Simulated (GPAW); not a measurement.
# Ta4NiO11 (Cmmm) in GPAW: further runs

One crystal, Ta4NiO11, is run at these levels: PBE; tasks: single point.

All numbers are computed with GPAW 26.7.0; they aren't measurements. Logs are shortened: lines on timing, memory, paths and dates and some standing lists are left out, and cuts for length are marked. The log counts tension as positive stress, the text compression.

## (1) The crystal as given

The structure is orthorhombic, space group Cmmm (No. 65). The conventional cell has a = 3.910 Å, b = 29.659 Å, c = 3.886 Å, α = 90.00°, β = 90.00°, γ = 90.00°. Ta (site symmetry m2m) has 5 O at 1.91 to 2.02 Å as nearest neighbours. Ta (site symmetry m2m) has 5 O at 1.91 to 1.99 Å as nearest neighbours. Ni (site symmetry mmm) is surrounded by 4 O at 1.88 to 1.95 Å. O (site symmetry m2m) is surrounded by 2 Ta at 1.91 Å. O (site symmetry m2m) is surrounded by 3 Ta at 2.02 to 2.21 Å. Around O (site symmetry m2m) lie 1 Ni at 1.88 Å and 2 Ta at 1.99 Å. O (site symmetry mmm) has 2 Ni at 1.95 Å and 2 Ta at 2.24 Å as nearest neighbours. O (site symmetry m2m) has 2 Ta at 1.95 Å as nearest neighbours.

The cell was built by a generator and needn't be a form met in nature.

## (2) Single point, PBE, collinear spin, ferromagnetic start

run.py

```python
from ase import Atoms
from ase.dft.bandgap import bandgap
from ase.io import write
from ase.units import GPa
from ase.parallel import parprint
from gpaw import GPAW, PW

atoms = Atoms(['Ta', 'Ta', 'Ta', 'Ta', 'Ni', 'O', 'O', 'O', 'O', 'O', 'O', 'O', 'O', 'O', 'O', 'O'],
              cell=[[1.95495, -14.82973, 0.0],
                    [1.95495, 14.82973, 0.0],
                    [0.0, 0.0, 3.8859]],
              scaled_positions=[[0.20437, 0.79563, 0.0],
                                [0.92451, 0.07549, 0.0],
                                [0.07549, 0.92451, 0.0],
                                [0.79563, 0.20437, 0.0],
                                [0.5, 0.5, 0.0],
                                [0.13987, 0.86013, 0.0],
                                [0.72107, 0.27893, 0.0],
                                [0.43645, 0.56355, 0.0],
                                [0.56355, 0.43645, 0.0],
                                [0.0, 0.0, 0.0],
                                [0.86013, 0.13987, 0.0],
                                [0.27893, 0.72107, 0.0],
                                [0.9279, 0.0721, 0.5],
                                [0.0721, 0.9279, 0.5],
                                [0.79436, 0.20564, 0.5],
                                [0.20564, 0.79436, 0.5]],
              pbc=True)
atoms.set_initial_magnetic_moments([0.0, 0.0, 0.0, 0.0, 1.0, 0.0, 0.0, 0.0, 0.0, 0.0, 0.0, 0.0, 0.0, 0.0, 0.0, 0.0])

calc = GPAW(mode=PW(800),
            xc='PBE',
            kpts={'size': (5, 5, 5), 'gamma': True},
            occupations={'name': 'fermi-dirac', 'width': 0.05},
            nbands=112,
            convergence={'density': 1e-05, 'energy': 1e-05},
            maxiter=150,
            txt='gpaw.txt')
atoms.calc = calc
energy = atoms.get_potential_energy()
forces = atoms.get_forces()
stress = atoms.get_stress()
calc.write('gs.gpw')
write('result.traj', atoms)
parprint(f'Energy: {energy:.6f} eV')
parprint('Forces (eV/A):')
parprint(forces.round(4))
parprint('Stress (GPa):', (stress / GPa).round(3))
parprint('Moments:', calc.get_magnetic_moments().round(3))
parprint('Fermi level:', round(calc.get_fermi_level(), 4), 'eV')
parprint(f'Gap: {bandgap(calc)[0]:.4f} eV, direct: {bandgap(calc, direct=True)[0]:.4f} eV')
```

Potentials or basis: GPAW PAW data sets (gpaw-data 1.2.1), pw.

On the command line:

```sh
$ OMP_NUM_THREADS=1 mpirun -n 4 gpaw python run.py
```

gpaw.txt:

```text
__  _  _
 | _ |_)|_||  |
 |__||  | ||/\| - 26.7.0

Input parameters:
  mode=PW(ecut=800.0),
  convergence={'density': 1e-05, 'energy': 1e-05},
  kpts=MonkhorstPack(size=(5, 5, 5), gamma=True),
  maxiter=150,
  nbands=112,
  occupations=Occupations(name='fermi-dirac', width=0.05),
  xc=XC(name='PBE')

Diagonalizing LCAO Hamiltonian
Converting LCAO to pw mode

                            O

                         O  Ta
                           O
                         Ta

                        O

                     O

               O    Ni
                   O

               O
                O
            O  Ta
             O
            Ta

Atoms  # Å, Bohr magnetons
|    | symbol |        x |          y |        z |    initial magnetic moments |
|----|--------|----------|------------|----------|-----------------------------|
|  0 |     Ta | 1.954950 |   8.768226 | 0.000000 | ( 0.0000,  0.0000,  0.0000) |
|  1 |     Ta | 1.954950 | -12.590737 | 0.000000 | ( 0.0000,  0.0000,  0.0000) |
|  2 |     Ta | 1.954950 |  12.590737 | 0.000000 | ( 0.0000,  0.0000,  0.0000) |
|  3 |     Ta | 1.954950 |  -8.768226 | 0.000000 | ( 0.0000,  0.0000,  0.0000) |
|  4 |     Ni | 1.954950 |   0.000000 | 0.000000 | ( 0.0000,  0.0000,  1.0000) |
|  5 |      O | 1.954950 |  10.681261 | 0.000000 | ( 0.0000,  0.0000,  0.0000) |
[... 8 lines left out ...]
| 14 |      O | 1.954950 |  -8.730559 | 1.942950 | ( 0.0000,  0.0000,  0.0000) |
| 15 |      O | 1.954950 |   8.730559 | 1.942950 | ( 0.0000,  0.0000,  0.0000) |

Unit cell  # Å
| periodic |        x |          y |        z |   lengths |     angles |
|----------|----------|------------|----------|-----------|------------|
|      yes | 1.954950 | -14.829730 | 0.000000 | 14.958032 |  90.000000 |
|      yes | 1.954950 |  14.829730 | 0.000000 | 14.958032 |  90.000000 |
|      yes | 0.000000 |   0.000000 | 3.885900 |  3.885900 | 164.980412 |

Number of symmetries: 8
Symmetry operations  # r_c * U_cc + t_c -> r_c
|   | kind |            matrix            |
|---|------|------------------------------|
| 0 |  E   |  1, 0, 0,  0, 1, 0,  0, 0, 1 |
| 1 |  σ   |  1, 0, 0,  0, 1, 0,  0, 0,-1 |
| 2 |  σ   |  0, 1, 0,  1, 0, 0,  0, 0, 1 |
| 3 |  C2  |  0, 1, 0,  1, 0, 0,  0, 0,-1 |
| 4 |  σ   |  0,-1, 0, -1, 0, 0,  0, 0, 1 |
| 5 |  C2  |  0,-1, 0, -1, 0, 0,  0, 0,-1 |
| 6 |  C2  | -1, 0, 0,  0,-1, 0,  0, 0, 1 |
| 7 |  i   | -1, 0, 0,  0,-1, 0,  0, 0,-1 |

BZ-sampling:
  Number of BZ points: 125
  Number of IBZ points: 27

  Monkhorst-Pack size: [5, 5, 5]
  Monkhorst-Pack shift: [0, 0, 0]

K-points  # in reciprocal-cell coordinates
|     |                                coordinates |     weight |
|-----|--------------------------------------------|------------|
|   0 | (  0.00000000,   0.00000000,   0.00000000) | 0.00800000 |
|   1 | (  0.00000000,   0.00000000,   0.20000000) | 0.01600000 |
|   2 | (  0.00000000,   0.00000000,   0.40000000) | 0.01600000 |
|   3 | (  0.20000000,  -0.20000000,   0.00000000) | 0.01600000 |
|   4 | (  0.20000000,  -0.20000000,   0.20000000) | 0.03200000 |
|   5 | (  0.20000000,  -0.20000000,   0.40000000) | 0.03200000 |
|   6 | (  0.20000000,   0.00000000,   0.00000000) | 0.03200000 |
|   7 | (  0.20000000,   0.00000000,   0.20000000) | 0.06400000 |
|   8 | (  0.20000000,   0.00000000,   0.40000000) | 0.06400000 |
|   9 | (  0.20000000,   0.20000000,   0.00000000) | 0.01600000 |
| ... |                                            |            |
|  26 | (  0.40000000,   0.40000000,   0.40000000) | 0.03200000 |

Plane wave coefficients: 11624
Cutoff: 800.0 eV

Spin-components: 2 (collinear spins)
Bands:           112
Projectors:      85
Spin-degeneracy: 1
Datatype:        complex128

Parallelization:
  kpt:    4
  domain: 1
  band:   1

Density:
  Valence electrons: 134.0
  Components: 2
  Grid points: [98 98 27]
  Charge: 0.0  # |e|

Potential:
  Grid points: [98 98 27]

species:
  Ta:
    name:    Tantalum
    Z:       73.0
    valence: 13
    core:    60
    charge:  0.0  # [|e|]
    compensation charges:
      type: gauss
      rc: 0.42  # [Å]
      lmax: 2
    cutoffs:
      filter: 2.36  # [Å]
      core: 3.45  # [Å]
    projectors
    | kind |    occ | energy [eV] | rcut [Å] |
    |------|--------|-------------|----------|
    |   5s |  2.000 |     -72.790 |    1.365 |
    |   6s |  2.000 |      -5.429 |    1.365 |
    |   5p |  6.000 |     -39.427 |    1.349 |
    |   6p |  0.000 |      -1.396 |    1.349 |
    |   5d |  3.000 |      -3.603 |    1.307 |
    |    d |        |      23.609 |    1.307 |

    Using partial waves for Ta as LCAO basis

  Ni:
    name:    Nickel
    Z:       28.0
    valence: 16
    core:    12
    charge:  0.0  # [|e|]
    compensation charges:
      type: gauss
      rc: 0.36  # [Å]
      lmax: 2
    cutoffs:
      filter: 2.14  # [Å]
      core: 1.98  # [Å]
    projectors
    | kind |    occ | energy [eV] | rcut [Å] |
    |------|--------|-------------|----------|
    |   4s |  2.000 |      -5.642 |    1.164 |
    |   3p |  6.000 |     -71.394 |    1.207 |
    |   4p |  0.000 |      -1.226 |    1.207 |
    |   3d |  8.000 |      -8.875 |    1.138 |
    |    s |        |      21.570 |    1.164 |
    |    d |        |      18.337 |    1.138 |

    Using partial waves for Ni as LCAO basis

  O:
    name:    Oxygen
    Z:       8.0
    valence: 6
    core:    2
    charge:  0.0  # [|e|]
    compensation charges:
      type: gauss
      rc: 0.21  # [Å]
      lmax: 2
    cutoffs:
      filter: 1.17  # [Å]
      core: 0.83  # [Å]
    projectors
    | kind |    occ | energy [eV] | rcut [Å] |
    |------|--------|-------------|----------|
    |   2s |  2.000 |     -23.961 |    0.688 |
    |   2p |  4.000 |      -9.029 |    0.598 |
    |    s |        |       3.251 |    0.688 |
    |    p |        |      18.182 |    0.598 |
    |    d |        |       0.000 |    0.619 |

    Using partial waves for O as LCAO basis

Reference energy: -1760507.139363  # eV

eigensolver:
  PPCG
  Converge bands: occupied
  niter=2

density mixing:
  MSR1-Mixer
  Pratt-step length: 0.05
  Maximum mixing coefficient: 0.75
  Old densities: 10
  SVD Regularization: 0.005
  Good broyden scale: 1.0
  Trust region scale: 1.0
  Backstep threshold: 4.0
  History deletion threshold: 6.0
  Fourier metric: weight=20.0, sigma=0.015

occupation numbers:
  Fermi-Dirac:
    width: 0.0500  # eV

poisson solver:
  ecut: 6400.0  # eV

xc functional:
  name: PBE with 2 nearest neighbor stencil

convergence criteria:
- Maximum integral of absolute [dens]ity change: 1e-05 electrons / valence electron
- Maximum [total energy] change in last 3 cyles: 1e-05 eV / valence electron
- Maximum integral of absolute [eigenst]ate change: 4e-08 eV^2 / valence electron
maximum number of iterations: 150

SCF iterations
|iter     | |      energy | eigst |  dens |  magmom |
|---------|-|-------------|-------|-------|---------|
|iter:   1| | -166.460885 | +0.54 |       |  +1.0004|
|iter:   2| | -160.029590 | -0.93 | -0.79 |  +0.9704|
|iter:   3| | -144.259973 | -0.17 | -0.85 |  +0.6944|
|iter:   4| | -144.161645 | -1.65 | -1.47 |  +0.5895|
|iter:   5| | -144.208609 | -2.18 | -1.71 |  +0.4945|
|iter:   6| | -144.183110 | -2.60 | -1.96 |  +0.4287|
|iter:   7| | -144.163396 | -3.35 | -2.46 |  +0.4259|
|iter:   8| | -144.164683 | -4.16 | -2.73 |  +0.4167|
|iter:   9| | -144.165987 | -4.38 | -2.98 |  +0.4080|
|iter:  10| | -144.166282 | -4.87 | -3.20 |  +0.4021|
|iter:  11| | -144.166519c| -5.39 | -3.64 |  +0.4006|
|iter:  12| | -144.166539c| -5.82 | -3.74 |  +0.4003|
|iter:  13| | -144.166566c| -6.55 | -4.08 |  +0.4007|
|iter:  14| | -144.166562c| -6.99 | -4.33 |  +0.4008|
|iter:  15| | -144.166552c| -7.31 | -4.65 |  +0.4010|
|iter:  16| | -144.166536c| -7.43c| -4.75 |  +0.4011|
|iter:  17| | -144.166519c| -7.39 | -4.71 |  +0.4011|
|iter:  18| | -144.166519c| -8.07c| -5.03c|  +0.4011|

Converged in 18 steps
Energy contributions relative to reference atoms: (reference = -1760507.139363)

Energy contributions:
  Kinetic:         128.367116
  Coulomb:        -154.947340
  Zero:              2.903893
  External:          0.000000
  Xc:             -120.482984
  Entropy:          -0.014409
  Spinorbit:         0.000000
  ----------------------------
  Free energy:    -144.173724
  Extrapolated:   -144.166519

dipole moment: (-10.975119, -0.000000, -140.435361)  # |e|*Ang

Total magnetic moment: (0.000000, 0.000000, 0.401083)

Local magnetic moments
|        x |        y |         z |
|----------|----------|-----------|
| 0.000000 | 0.000000 | -0.000007 |  # Ta   0
| 0.000000 | 0.000000 | -0.001522 |  # Ta   1
| 0.000000 | 0.000000 | -0.001522 |  # Ta   2
| 0.000000 | 0.000000 | -0.000007 |  # Ta   3
| 0.000000 | 0.000000 |  0.333705 |  # Ni   4
| 0.000000 | 0.000000 | -0.000057 |  # O    5
[... 8 lines left out ...]
| 0.000000 | 0.000000 |  0.000017 |  # O   14
| 0.000000 | 0.000000 |  0.000017 |  # O   15

Fermi level: 4.746
Eigenvalues  # (at kpt = [0.000, 0.000, 0.000])
| band index |      eig [eV] | occ [0-1] |      eig [eV] | occ [0-1] |
|------------|---------------|-----------|---------------|-----------|
|          0 |       -64.362 |     1.000 |       -64.362 |     1.000 |
|        ... |               |           |               |           |
|         60 |         2.713 |     1.000 |         2.713 |     1.000 |
|         61 |         2.775 |     1.000 |         2.788 |     1.000 |
|         62 |         2.841 |     1.000 |         2.841 |     1.000 |
|         63 |         3.087 |     1.000 |         3.519 |     1.000 |
|         64 |         3.370 |     1.000 |         3.719 |     1.000 |
|         65 |         3.628 |     1.000 |         3.783 |     1.000 |
[... 8 lines left out ...]
|         74 |         7.057 |     0.000 |         7.061 |     0.000 |
|         75 |         7.141 |     0.000 |         7.141 |     0.000 |
|        ... |               |           |               |           |
|        111 |        19.771 |     0.000 |        19.775 |     0.000 |

No gap
No difference between direct/indirect transitions

Forces  # eV/Ang
|        x |        y |       z |
|----------|----------|---------|
|  0.00000 | -0.09321 | 0.00000 |  # Ta   0
|  0.00000 | -0.12316 | 0.00000 |  # Ta   1
|  0.00000 |  0.12316 | 0.00000 |  # Ta   2
|  0.00000 |  0.09321 | 0.00000 |  # Ta   3
| -0.00000 |  0.00000 | 0.00000 |  # Ni   4
|  0.00000 | -0.00898 | 0.00000 |  # O    5
[... 8 lines left out ...]
|  0.00000 |  0.01473 | 0.00000 |  # O   14
| -0.00000 | -0.01473 | 0.00000 |  # O   15

Stress tensor  # eV/Ang^3
|         x |         y |         z |
|-----------|-----------|-----------|
| -0.007249 |  0.000000 |  0.000000 |
|  0.000000 | -0.005125 |  0.000000 |
|  0.000000 |  0.000000 | -0.007593 |

# Writing to gs.gpw (mode='')
```

Wall time 35 min (4 MPI ranks of Intel Xeon Platinum 8259CL at 2.50GHz (Skylake/Cascade Lake), shared host); peak memory 1.4 GiB.

What came out:

* Free energy: -144.1737 eV
* Pressure: 1.1 GPa
* Largest force: 0.123 eV/Å
* Band gap on the k mesh: none (metal or under the smearing width)
* Net moment: 0.40 μB per cell
* Site moments: Ta -0.00; Ni +0.33; O -0.00, +0.05, +0.00 μB

Forces on the atoms (eV/Å):
```
Ta   0.000 -0.093  0.000
Ta   0.000 -0.123  0.000
Ta   0.000  0.123  0.000
Ta   0.000  0.093  0.000
Ni   0.000  0.000  0.000
O    0.000 -0.009  0.000
O    0.000 -0.025  0.000
O    0.000  0.067  0.000
O    0.000 -0.067  0.000
O    0.000  0.000  0.000
O    0.000  0.009  0.000
O    0.000  0.025  0.000
O    0.000 -0.019  0.000
O    0.000  0.019  0.000
O    0.000  0.015  0.000
O    0.000 -0.015  0.000
```

Stress tensor (GPa, compression positive):
```
1.16 0.00 0.00
0.00 0.82 0.00
0.00 0.00 1.22
```

Caveat: the stock nickel data set gives pressures a few GPa off other programs; a cell with one magnetic atom can't hold antiferromagnetic order, which such compounds often take; semilocal functionals often make such compounds metallic where correlation or magnetic order opens a gap, which also shifts bond lengths; the program warned that so skewed a cell can give wrong results. With open d or f shells a metallic result of PBE can be an artefact of self-interaction; +U or a hybrid may open a gap.

## (3) Single point, PBE

Changes to run.py since step 2:

```diff
@@ -28,3 +28,2 @@
               pbc=True)
-atoms.set_initial_magnetic_moments([0.0, 0.0, 0.0, 0.0, 1.0, 0.0, 0.0, 0.0, 0.0, 0.0, 0.0, 0.0, 0.0, 0.0, 0.0, 0.0])
 
@@ -48,3 +47,2 @@
 parprint('Stress (GPa):', (stress / GPa).round(3))
-parprint('Moments:', calc.get_magnetic_moments().round(3))
 parprint('Fermi level:', round(calc.get_fermi_level(), 4), 'eV')
```

Potentials or basis: GPAW PAW data sets (gpaw-data 1.2.1), pw.

On the command line:

```sh
$ OMP_NUM_THREADS=1 mpirun -n 4 gpaw python run.py
```

Run time: 6 min. Hardware: 4 MPI ranks of Intel Xeon 6975P-C (Granite Rapids), shared host; peak memory 1 GiB.

It converged, with:

```
Free energy            : -144.1374 eV
Pressure               : 1.0 GPa
Largest force          : 0.153 eV/Å
Band gap on the k mesh : none (metal or under the smearing width)
```

Forces in eV/Å, atoms in the order of the input:
```
Ta   0.000 -0.094  0.000
Ta   0.000 -0.153  0.000
Ta   0.000  0.153  0.000
Ta   0.000  0.094  0.000
Ni   0.000  0.000  0.000
O    0.000 -0.011  0.000
O    0.000 -0.026  0.000
O    0.000  0.034  0.000
O    0.000 -0.034  0.000
O    0.000  0.000  0.000
O    0.000  0.011  0.000
O    0.000  0.026  0.000
O    0.000 -0.015  0.000
O    0.000  0.015  0.000
O    0.000  0.015  0.000
O    0.000 -0.015  0.000
```

Stress tensor (GPa, compression positive):
```
1.20 0.00 0.00
0.00 0.68 0.00
0.00 0.00 1.21
```

Levels at points of the mesh, in eV from the Fermi level:
```tsv
k point	band 65	band 66	band 67	band 68	band 69	band 70
(0.00, 0.00, 0.00)	-1.09	-0.85	-0.28	-0.16	1.03	1.30
```

Caveat: the stock nickel data set gives pressures a few GPa off other programs; the run has no spin polarisation; semilocal functionals often make such compounds metallic where correlation or magnetic order opens a gap, which also shifts bond lengths; the program warned that so skewed a cell can give wrong results. Spin polarisation is off, so any magnetic state and its effect on volume and gap are missing.
